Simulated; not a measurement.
**Cu2Si: a closer look at a trial structure**

The task, for Cu2Si: see whether it has a gap, which orbitals make up the states near it and how charge is shared, tighten the relaxation and compute its phonons.

Program: an electronic-structure code. Level of theory: DFT PBE, scalar-relativistic, plane waves, PAW. These are calculated values, not measurements.

## Step 1: The starting structure

It takes space group C2/c (No. 15, monoclinic). The conventional cell has a = 7.659 Å, b = 4.375 Å, c = 5.211 Å, α = 90.00°, β = 121.70°, γ = 90.00°. Around Si (site symmetry 2) lie 10 Cu at 2.52 to 2.63 Å and 2 Si at 2.72 Å. Around Cu (site symmetry 1) lie 5 Si at 2.52 to 2.63 Å and 7 Cu at 2.53 to 2.72 Å.

As a file:

```
CELL_PARAMETERS angstrom
3.82971 -2.18752 0.00000
3.82971 2.18752 0.00000
-2.73816 0.00000 4.43308
ATOMIC_POSITIONS crystal
Si 0.91080 0.08920 0.75000
Si 0.08920 0.91080 0.25000
Cu 0.42456 0.24208 0.24956
Cu 0.24208 0.42456 0.74956
Cu 0.75792 0.57544 0.25044
Cu 0.57544 0.75792 0.75044
```

The cell was relaxed beforehand at this level, from a generated guess; it needn't be the stable form of this composition. At a tolerance of 0.05 Å it has space group C2/c (No. 15); it has 12.38 Å³/atom, an uncorrected energy of +0.00 eV/atom over the elements.

## Step 2: Static run: bands, density of states and charges

File input.yaml:

```yaml
crystal:
  lattice:
    - [3.8297051, -2.1875152, 0.0]
    - [3.8297051, 2.1875152, 0.0]
    - [-2.7381599, 0.0, 4.4330828]
  atoms:
    - { symbol: Si, position: [0.910796, 0.089204, 0.75] }
    - { symbol: Si, position: [0.089204, 0.910796, 0.25] }
    - { symbol: Cu, position: [0.424564, 0.242076, 0.249557] }
    - { symbol: Cu, position: [0.242076, 0.424564, 0.749557] }
    - { symbol: Cu, position: [0.757924, 0.575436, 0.250443] }
    - { symbol: Cu, position: [0.575436, 0.757924, 0.750443] }
basis:
  ecutwfc: 420
kpoints:
  mp_grid: { grid: [10, 10, 8] }
  band_path:
    path:
      - [[0.0, 0.0, 0.0], [-0.36268485, 0.36268485, 0.0]]
      - [[-0.63731515, -0.36268485, 0.0], [-0.5, -0.5, 0.0], [0.0, 0.0, 0.0], [-0.5, -0.5, 0.5], [-0.72436218, -0.27563782, 0.5]]
      - [[-0.27563782, 0.27563782, 0.5], [0.0, 0.0, 0.5], [0.0, 0.0, 0.0]]
      - [[-0.5, 0.0, 0.5], [0.0, 0.0, 0.0], [-0.5, 0.0, 0.0]]
    npoints: 14
hamiltonian:
  xc: pbe
scf:
  occupations: { method: gaussian, width: 0.1 }
  n_extra_bands: 15
output:
  forces: true
  stress: true
  eigenvalues: true
  populations: true
  dos: { projected: true, de: 0.02, nscf_kmesh: { grid: [12, 12, 10] } }
  bader: true
  write_density: true
  write_potential: true
  elf: true
  volumetric_format: npy
```

Run with:

```sh
$ dft run input.yaml --threads 4 --pin off --max-ram 8192MiB --backend cpu --events-out ev --progress --plain --runs-dir out
```

The program printed:

```text
Warning: RAYON_NUM_THREADS=4 ignored (pool sized by the plan → 4); use --threads N
scf.n_extra_bands = 15 over 42 filled bands (N_el = 84.0): the run solves 57 bands
Engine: dft, aarch64-unknown-linux-gnu
Pseudopotentials: kind: paw
Pseudopotential: Si, paw, valence charge 4, recommended cutoff 420 eV (normal), Si.paw
Pseudopotential: Cu, paw, valence charge 19, recommended cutoff 420 eV (normal), Cu.paw
Functional definition: PBE
  parameter kappa = 0.804
  parameter beta = 0.06672455060314922
  exchange = pbe_x(kappa = kappa, mu = beta*pi^2/3)
  correlation = pbe_c(beta = beta)
Crystal: 6 atoms, lattice volume = 74.277 Å³
Basis set: ecut = 420 eV, 1473 PW (Γ), exchange–correlation on 60×60×72 points (8 copies of the dense FFT grid, shifted against one another)
Bands: 57, of which v1, the nominal top of the filled ones, is band 42 counted from 1 (41 counted from 0)
Symmetry: 4 space group operations
Space group: C2/c (ITA 15), of the structure as read, at distance tolerance 4.2e-5 Å
k-points: 227 of 800
Non-local potential: Si, projectors of the file, l = 0: 2, l = 1: 2, l = 2: 2
Non-local potential: Cu, projectors of the file, l = 0: 3, l = 1: 2, l = 2: 3, l = 3: 1
PAW form: soft (Blöchl's): semilocal exchange-correlation on the pseudo side does not see the compensation charge
PAW one-centre angular grid: Si, 110 points (default); XC on 64 Gauss nodes
PAW one-centre angular grid: Cu, 590 points (default); XC on 64 Gauss nodes
Initial density: superposition of atomic densities (neutral atoms: chi_scale 0, normalization atom), corrected by the library's trained network
Initial wavefunctions: pseudopotential atomic-orbital guess
Functional: x = pbe(κ = 0.804, μ = 0.2195149727645171), c = pbe(β = 0.06672455060314922)
SCF iter   1: F=—  HF=-27772.304726 eV  |F-HF|=—  |Δ(HF+E_count)|=         —  Δρ=2.62e-3  dr2=2.76e-3  ethr=1.77e-3  ⟨swp⟩=5.1  Hψ=47907  notcnv=0  defer=643
preconditioner: auto → Kerker (q_TF=auto, 2.785 Å⁻¹)  [metal: Δε(μ)=0.013 eV  Ē_g=11.077 eV  σ=0.100 eV  W_gap=0.07  n_scr=20 (ndim 8)  ℏωp=31.1 eV  f_vac=0.000  D(μ)=1.81/eV (n_scr^D=14)]
SCF iter   2: F=—  HF=-27772.304937 eV  |F-HF|=—  |Δ(HF+E_count)|=   2.12e-4  Δρ=1.38e-3  dr2=8.81e-4  ethr=3.28e-6  ⟨swp⟩=2.7  Hψ=23835  notcnv=0  defer=799
SCF iter   3: F=—  HF=-27772.304975 eV  |F-HF|=—  |Δ(HF+E_count)|=   3.79e-5  Δρ=4.24e-4  dr2=1.12e-4  ethr=1.05e-6  ⟨swp⟩=1.3  Hψ=12523  notcnv=0  defer=799
SCF iter   4: F=—  HF=-27772.304971 eV  |F-HF|=—  |Δ(HF+E_count)|=   4.54e-6  Δρ=2.13e-4  dr2=1.72e-5  ethr=1.33e-7  ⟨swp⟩=2.0  Hψ=16065  notcnv=0  defer=799
SCF iter   5: F=—  HF=-27772.304969 eV  |F-HF|=—  |Δ(HF+E_count)|=   1.78e-6  Δρ=8.51e-5  dr2=4.03e-6  ethr=2.04e-8  ⟨swp⟩=2.0  Hψ=16433  notcnv=0  defer=799
SCF iter   6: F=—  HF=-27772.304968 eV  |F-HF|=—  |Δ(HF+E_count)|=   1.45e-6  Δρ=1.93e-5  dr2=2.76e-7  ethr=4.79e-9  ⟨swp⟩=2.2  Hψ=16851  notcnv=0  defer=799
SCF iter   7: F=-27772.304968 eV  HF=-27772.304968 eV  |F-HF|=3.85e-8  |Δ(HF+E_count)|=   3.22e-8  Δρ=1.05e-5  dr2=6.16e-8  ethr=1.19e-10  ⟨swp⟩=12.4  Hψ=87502  notcnv=0
SCF 1 converged in 7 iterations: F = -27772.304968 eV  dr2 = 6.16e-8
NSCF: frozen V_eff on 130 k-points
NSCF: frozen V_eff on 398 k-points
SCF converged after 7 iterations
Free energy (F): -27772.304968 eV
Harris-Foulkes:  -27772.304968 eV  (|F-HF|=3.85e-8)
Internal energy: -27772.295938 eV  (E = F + TS)
E sigma→0 (E₀):  -27772.300453 eV
Entropy (-TS):   -0.009030 eV (-1.505 meV/atom)
Fermi energy:    15.340765 eV
--- Per-component energies (eV) ---
  E_band       = -1530.201884
  E_kinetic    = 1282.042539
  E_local      = -19182.584866  (includes V_loc(G=0)·N_el)
  E_nonlocal   = 1607.905094
  E_hartree    = 8565.385232
  E_xc         = -471.179733
  E_vxc        = -559.399230  (∫ρ·V_xc dr)
  E_paw        = -7674.861942  (= ΣΔE_a)
  E_vpaw       = -1808.976135  (= ΣTr[D̂ρ^β])
  E_aug_tail   = 0.001097  (compensation charges beyond the density's cutoff)
  E_ewald      = -11899.003358
  E_smearing   = -0.009030  (= −TS)
  E_closure    = -0.000000  (closes the sum)
  Σ components = -27772.304968   (vs F -27772.304968, Δ=0.00e0)
--- Forces (eV/Å), atoms counted from 1 ---
  atom   1  Si    -0.00000000    -0.00062389    -0.00000000
  atom   2  Si     0.00000000     0.00062389     0.00000000
  atom   3  Cu     0.00015534     0.00045077     0.00098664
  atom   4  Cu     0.00015534    -0.00045077     0.00098664
  atom   5  Cu    -0.00015534     0.00045077    -0.00098664
  atom   6  Cu    -0.00015534    -0.00045077    -0.00098664
  max |Σ_I F_I| component: 0.00e0 eV/Å
--- Stress (GPa, compression-positive) ---
        0.006144       0.000000       0.012228
        0.000000       0.012714      -0.000000
        0.012230      -0.000000      -0.002894
  P = ⅓ Tr σ = 0.0053 GPa (0.053 kbar)
--- Band table (eV; the first three rows and the last of 227) ---
  k-point 0: bands = ["-98.0130", "-98.0082", "-98.0037", "-98.0024", "-55.4367", "-55.4352", "-55.4172", "-55.4157", "-55.3919", "-55.3858", "-55.3738", "-55.3641", "-55.3567", "-55.3313", "-55.3142", "-55.3096", "2.8308", "7.9795", "9.6575", "10.2238", "10.3837", "10.3878", "10.4589", "10.7764", "10.9010", "11.2615", "11.3748", "11.4932", "11.5356", "11.5524", "11.6527", "11.8757", "11.9456", "11.9595", "12.1703", "12.4154", "12.6081", "12.7822", "13.8795", "15.3852", "15.4523", "15.6139", "15.6432", "15.9329", "16.5012", "17.7492", "17.8535", "18.2959", "18.3980", "20.0830", "20.4271", "24.7312", "25.5214", "26.6887", "27.8985", "28.2373", "28.6949"]
  k-point 1: bands = ["-98.0128", "-98.0084", "-98.0037", "-98.0025", "-55.4367", "-55.4353", "-55.4171", "-55.4158", "-55.3916", "-55.3858", "-55.3731", "-55.3643", "-55.3552", "-55.3310", "-55.3150", "-55.3114", "2.9463", "7.5109", "9.7894", "10.1176", "10.1531", "10.5315", "10.5973", "10.8200", "10.9914", "11.1990", "11.3801", "11.4590", "11.4925", "11.6425", "11.6512", "11.7938", "11.8809", "12.1064", "12.1128", "12.4558", "12.6042", "12.7618", "14.1738", "15.1879", "15.2744", "15.6686", "15.8010", "16.1050", "16.6416", "17.1769", "18.0062", "18.4422", "18.9995", "20.5330", "20.7694", "23.3251", "25.3950", "25.9918", "27.4127", "28.9186", "29.4610"]
  k-point 2: bands = ["-98.0123", "-98.0089", "-98.0035", "-98.0026", "-55.4366", "-55.4356", "-55.4169", "-55.4160", "-55.3906", "-55.3859", "-55.3715", "-55.3651", "-55.3505", "-55.3301", "-55.3172", "-55.3162", "3.2898", "6.5570", "9.8966", "9.9387", "10.0862", "10.5859", "10.6609", "10.8973", "11.1169", "11.1585", "11.3188", "11.4966", "11.5441", "11.6429", "11.6950", "11.6997", "11.8002", "12.0815", "12.2591", "12.4936", "12.5992", "12.7080", "14.6446", "14.8600", "15.3215", "15.4366", "15.9234", "16.5585", "16.5614", "17.3573", "18.3702", "18.9932", "19.7187", "21.2363", "21.5555", "22.1670", "23.7457", "24.9179", "26.5787", "27.8255", "28.8258"]
  k-point 226: bands = ["-98.0089", "-98.0089", "-98.0047", "-98.0047", "-55.4396", "-55.4396", "-55.4012", "-55.4012", "-55.3957", "-55.3957", "-55.3726", "-55.3726", "-55.3441", "-55.3441", "-55.3128", "-55.3128", "5.2307", "5.2307", "9.4314", "9.4314", "10.2641", "10.2641", "10.6376", "10.6376", "11.1398", "11.1398", "11.2152", "11.2152", "11.7612", "11.7612", "12.1386", "12.1386", "12.1976", "12.1976", "12.3386", "12.3386", "12.5898", "12.5898", "12.8211", "12.8211", "13.8771", "13.8771", "16.2113", "16.2113", "16.8024", "16.8024", "22.0839", "22.0839", "22.3182", "22.3182", "25.1212", "25.1212", "25.4164", "25.4164", "27.3313", "27.3313", "28.4526"]
--- Löwdin populations: 6 sites ---
  site symbol       q [e]
     0     Si      4.6960
     1     Si      4.6960
     2     Cu     18.4580
     3     Cu     18.4580
     4     Cu     18.4580
     5     Cu     18.4580
  spilling = 0.009241 (of n_electrons = 84.000000)
--- Bader charges: 6 sites ---
  site symbol  charge [e]  shift [e]
     0     Si      0.0316     0.0040
     1     Si      0.0315     0.0040
     2     Cu     -0.0158     0.0020
     3     Cu     -0.0158     0.0020
     4     Cu     -0.0158     0.0020
     5     Cu     -0.0158     0.0020
  estimated error of the sums over rays = 6.1e-4 e
```

Run time: 41 s. Hardware: 4 threads of Arm Neoverse V2, shared host; peak memory 1.2 GiB.

By site:

```
atom  Löwdin electrons  Bader charge (e)  Bader volume (Å³)
 Si1              4.70             +0.03               13.8
 Si2              4.70             +0.03               13.8
 Cu3             18.46             -0.02               11.7
 Cu4             18.46             -0.02               11.7
 Cu5             18.46             -0.02               11.7
 Cu6             18.46             -0.02               11.7
```

The Löwdin counts miss 0.78 of the 84 electrons, which the atomic orbitals do not span, so they are no charges.

bands.tsv at the labelled points (eV, zero at the Fermi level; the bands nearest the Fermi level):

| point | band 39 | band 40 | band 41 | band 42 | band 43 | band 44 | band 45 | band 46 |
| --- | --- | --- | --- | --- | --- | --- | --- | --- |
| Γ | -1.46 | 0.04 | 0.11 | 0.27 | 0.30 | 0.59 | 1.16 | 2.41 |
| C | -2.69 | -2.56 | -2.15 | 0.10 | 1.00 | 2.72 | 3.65 | 4.14 |
| C2 | -2.69 | -2.56 | -2.15 | 0.10 | 1.00 | 2.72 | 3.65 | 4.14 |
| Y2 | -2.74 | -2.19 | -2.15 | -1.52 | 2.79 | 2.98 | 3.98 | 4.86 |
| Γ | -1.46 | 0.04 | 0.11 | 0.27 | 0.30 | 0.59 | 1.16 | 2.41 |
| M2 | -2.52 | -2.52 | -1.46 | -1.46 | 0.87 | 0.87 | 1.46 | 1.46 |
| D | -2.61 | -2.61 | -0.91 | -0.91 | 1.79 | 1.79 | 2.71 | 2.71 |
| D2 | -2.61 | -2.61 | -0.91 | -0.91 | 1.79 | 1.79 | 2.71 | 2.71 |
| A | -0.79 | -0.79 | 0.13 | 0.13 | 0.80 | 0.80 | 2.69 | 2.69 |
| Γ | -1.46 | 0.04 | 0.11 | 0.27 | 0.30 | 0.59 | 1.16 | 2.41 |
| L2 | -2.68 | -2.40 | -2.01 | -1.50 | 1.48 | 2.85 | 3.36 | 4.83 |
| Γ | -1.46 | 0.04 | 0.11 | 0.27 | 0.30 | 0.59 | 1.16 | 2.41 |
| V2 | -2.62 | -2.54 | -2.07 | -1.21 | 0.32 | 0.97 | 2.31 | 2.43 |

States per cell in windows of 1 eV, from dos.tsv and pdos.tsv (zero at the Fermi level):

```
from  to  total  Si 3p  Cu 4s  Cu 3d
  -8  -7   1.19   0.45   0.27   0.23
  -7  -6   1.92   0.79   0.36   0.60
  -6  -5   3.87   1.08   0.39   2.26
  -5  -4  11.68   0.90   0.29  10.30
  -4  -3  15.29   0.50   0.11  14.49
  -3  -2   9.90   0.54   0.17   8.91
  -2  -1   2.59   0.79   0.20   1.25
  -1   0   1.92   0.74   0.20   0.58
   0   1   1.38   0.57   0.17   0.26
   1   2   2.15   0.67   0.60   0.27
   2   3   2.34   0.81   0.63   0.19
   3   4   2.21   0.68   0.61   0.12
   4   5   2.20   0.55   0.53   0.07
   5   6   2.10   0.44   0.45   0.05
```

A further 36 or so states lie below the table's range.

Axes a, b and c in the maps are those of this run's conventional cell (a, b, c = 7.659, 4.375, 5.211 Å).

Density in a lattice plane of the grid's cell (edges 7.66 and 4.38 Å, at 0.250 of the third edge), which holds Si and Cu.

Ten even steps from ' ' (0.06 e/Å³) to '@' (59.65 e/Å³):
```
              ==@@==          ==@@==            
              ::==..          ..==::            
                                                
                                                
                                                
      ..::..                          ..::..    
      ==@@==                          ==@@==    
      ..==::                          ::==..    
                                                
                                                
                                                
              ..::..          ..::..            
```
Columns run along the first of these edges and rows up along the second, over one cell in 24 and 12 even steps from the bottom left corner. Atoms in the plane (fractional): Si at (0.00, 0.91), Si at (0.50, 0.41), Cu at (0.33, 0.91), Cu at (0.83, 0.41), Cu at (0.17, 0.41), Cu at (0.67, 0.91).

ELF in the same plane.

Ten even steps from ' ' (0.17) to '@' (0.90):
```
++::++##--    **@@**..      ..**@@**    --##++::
::::++**--    --**--    ..    --**--    --**++::
****##++::            ..::..            ::++##**
##**==..          ..--++++++--..          ..==**
--::          ..--++####**####++--..          ::
..    ::==::    --##**--..--**##--    ::==::    
    ..**@@**    --##++::++::++##--    **@@**..  
..    --**--    --**++::::::++**--    --**--    
::..            ::++##******##++::            ..
++++--..          ..==**##**==..          ..--++
**####++--..          ::--::          ..--++####
..--**##--    ::==::    ..    ::==::    --##**--
```
Columns run along the first of these edges and rows up along the second, over one cell in 24 and 12 even steps from the bottom left corner. Atoms in the plane (fractional): Si at (0.00, 0.91), Si at (0.50, 0.41), Cu at (0.33, 0.91), Cu at (0.83, 0.41), Cu at (0.17, 0.41), Cu at (0.67, 0.91).

Both are smooth fields of the valence electrons: close to the nuclei they are not physical.

The highest ELF values outside the cores: 0.75 on the Si–Cu line, 0.9 Å from Si; 0.74 beside Si, off the lines to its neighbours, 1.0 Å from Si.

## Step 3: The same system, input altered

File input.yaml:

```yaml
crystal:
  lattice:
    - [3.06376408, -1.75001216, 0.0]
    - [3.06376408, 1.75001216, 0.0]
    - [-2.19052792, 0.0, 3.54646624]
  atoms:
    - { symbol: Si, position: [0.910796, 0.089204, 0.75] }
    - { symbol: Si, position: [0.089204, 0.910796, 0.25] }
    - { symbol: Cu, position: [0.424564, 0.242076, 0.249557] }
    - { symbol: Cu, position: [0.242076, 0.424564, 0.749557] }
    - { symbol: Cu, position: [0.757924, 0.575436, 0.250443] }
    - { symbol: Cu, position: [0.575436, 0.757924, 0.750443] }
basis:
  ecutwfc: 420
kpoints:
  mp_grid: { grid: [10, 10, 8] }
hamiltonian:
  xc: pbe
scf:
  occupations: { method: gaussian, width: 0.1 }
  max_iter: 75
output:
  forces: true
  eigenvalues: true
  stress: true
```

Run with:

```sh
$ dft run input.yaml --threads 4 --pin off --max-ram 8192MiB --backend cpu --events-out ev --progress --plain --runs-dir out
```

The program printed, cut to the lines that bear on the results:

```text
Warning: RAYON_NUM_THREADS=4 ignored (pool sized by the plan → 4); use --threads N
[...]
[... 4 set-up lines as earlier in the session ...]
[...]
Crystal: 6 atoms, lattice volume = 38.030 Å³
[...]
  atom   3  Cu    -0.25140499     0.46661556     0.15275723
  atom   4  Cu    -0.25140499    -0.46661556     0.15275723
  atom   5  Cu     0.25140499     0.46661556    -0.15275723
  atom   6  Cu     0.25140499    -0.46661556    -0.15275723
[...]
--- Stress (GPa, compression-positive) ---
      464.645006       0.000000       6.958341
        0.000000     482.827212       0.000000
        6.958345       0.000000     389.045331
  P = ⅓ Tr σ = 445.5058 GPa (4455.058 kbar)
--- Band table (eV; the first three rows and the last of 227) ---
[...]
```

It took 5.2 s on 4 threads of Arm Neoverse V2, shared host; peak memory 0.6 GiB.

## Step 4: Checking the result

The run converged and reported no error. It gives a pressure of 446 GPa, far from the sound run.

The structure is squeezed far below its natural size. The shortest distance in the input is 2.02 Å, between atoms 1 (Si) and 6 (Cu).

Fix: use the intended lattice or bond lengths.

```
    run     ending  energy change  pressure (GPa)  gap (eV)  force (eV/Å)  cycles   time
 step 2  converged              0             0.0      0.00          0.00       7   41 s
altered  converged  +4.48 eV/atom           445.5      0.00          0.55       7  5.2 s
```

Changing the structure moves the energy by +4.48 eV/atom, and the pressure goes from 0.0 to 445.5 GPa and the largest force goes from 0.00 to 0.55 eV/Å.

(Continued in part 2 of 3.)
